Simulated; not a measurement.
# MgPd: biaxial against axial strain

This session takes MgPd and sets out to map the energy over biaxial and axial strain.

Program: an electronic-structure code. Level of theory: DFT PBE, scalar-relativistic, plane waves, PAW. These are calculated values, not measurements.

**1. The system as given**

Symmetry: Pm-3m, No. 221, cubic system. The conventional cell has a = 3.160 Å, b = 3.160 Å, c = 3.160 Å, α = 90.00°, β = 90.00°, γ = 90.00°. Mg (site symmetry m-3m) has 8 Pd at 2.74 Å as nearest neighbours. Pd (site symmetry m-3m) is surrounded by 8 Mg at 2.74 Å.

Coordinates:

```cif
data_structure
_symmetry_space_group_name_H-M 'P 1'
_symmetry_Int_Tables_number 1
_cell_length_a 3.1600
_cell_length_b 3.1600
_cell_length_c 3.1600
_cell_angle_alpha 90.000
_cell_angle_beta 90.000
_cell_angle_gamma 90.000
_cell_volume 31.55
loop_
_atom_site_label
_atom_site_type_symbol
_atom_site_fract_x
_atom_site_fract_y
_atom_site_fract_z
_atom_site_occupancy
Mg1 Mg 0.00000 0.00000 0.00000 1
Pd1 Pd 0.50000 0.50000 0.50000 1
```

No relaxation comes first: the listed cell is the starting point.

**2. Zero of energy**

The reference gives a free energy of -8898.0966 eV, pressure 2.51 GPa, largest force 0.000 eV/Å and gap on the mesh none (metal). It was computed beforehand with the settings of the runs below.

**3. Setting up biaxial against axial strain**

The cell is strained by p along both x and y and by q along z, with fractional coordinates fixed.

**4. Point p = -0.050, q = -0.050**

Input file input.yaml:

```yaml
crystal:
  lattice:
    - [3.002, 0.0, 0.0]
    - [0.0, 3.002, 0.0]
    - [0.0, 0.0, 3.002]
  atoms:
    - { symbol: Mg, position: [0.0, 0.0, 0.0] }
    - { symbol: Pd, position: [0.5, 0.5, 0.5] }
basis:
  ecutwfc: 420
kpoints:
  mp_grid: { grid: [16, 16, 16] }
hamiltonian:
  xc: pbe
scf:
  occupations: { method: gaussian, width: 0.15 }
output:
  forces: true
  stress: true
  eigenvalues: true
```

**5. At p = -0.050, q = 0.000**

Edit input.yaml of step 4 so:

```diff
@@ -4,3 +4,3 @@
     - [0.0, 3.002, 0.0]
-    - [0.0, 0.0, 3.002]
+    - [0.0, 0.0, 3.16]
   atoms:
```

**6. p = -0.050, q = 0.050**

Edit input.yaml of step 5 so:

```diff
@@ -4,3 +4,3 @@
     - [0.0, 3.002, 0.0]
-    - [0.0, 0.0, 3.16]
+    - [0.0, 0.0, 3.318]
   atoms:
```

**7. Point p = 0.000, q = -0.050**

Edit input.yaml of step 6 so:

```diff
@@ -2,5 +2,5 @@
   lattice:
-    - [3.002, 0.0, 0.0]
-    - [0.0, 3.002, 0.0]
-    - [0.0, 0.0, 3.318]
+    - [3.16, 0.0, 0.0]
+    - [0.0, 3.16, 0.0]
+    - [0.0, 0.0, 3.002]
   atoms:
```

**8. At p = 0.000, q = 0.050**

Edit input.yaml of step 7 so:

```diff
@@ -4,3 +4,3 @@
     - [0.0, 3.16, 0.0]
-    - [0.0, 0.0, 3.002]
+    - [0.0, 0.0, 3.318]
   atoms:
```

**9. At p = 0.050, q = -0.050**

Edit input.yaml of step 8 so:

```diff
@@ -2,5 +2,5 @@
   lattice:
-    - [3.16, 0.0, 0.0]
-    - [0.0, 3.16, 0.0]
-    - [0.0, 0.0, 3.318]
+    - [3.318, 0.0, 0.0]
+    - [0.0, 3.318, 0.0]
+    - [0.0, 0.0, 3.002]
   atoms:
```

(Steps that only read results are left out.)

What does the calculation give? Wanted: highest point; lowest point away from the origin.

As calculated:

```
                         quantity                                        value
                    highest point  174.1 meV/atom at (p, q) = (-0.050, -0.050)
lowest point away from the origin              -0.9 meV/atom at (0.000, 0.050)
```

**Reading.** Of the points run, the lowest is (0.000, 0.050), 0.9 meV/atom below the undisturbed cell, which was taken as given and not relaxed at this level.

Time and hardware: 7 timed runs behind this (inputs of 2 atoms; 1 unconverged or failed) lasted 4.4 to 14 s of wall time each (median 11 s), on one thread (processor not recorded). The program was a development build.
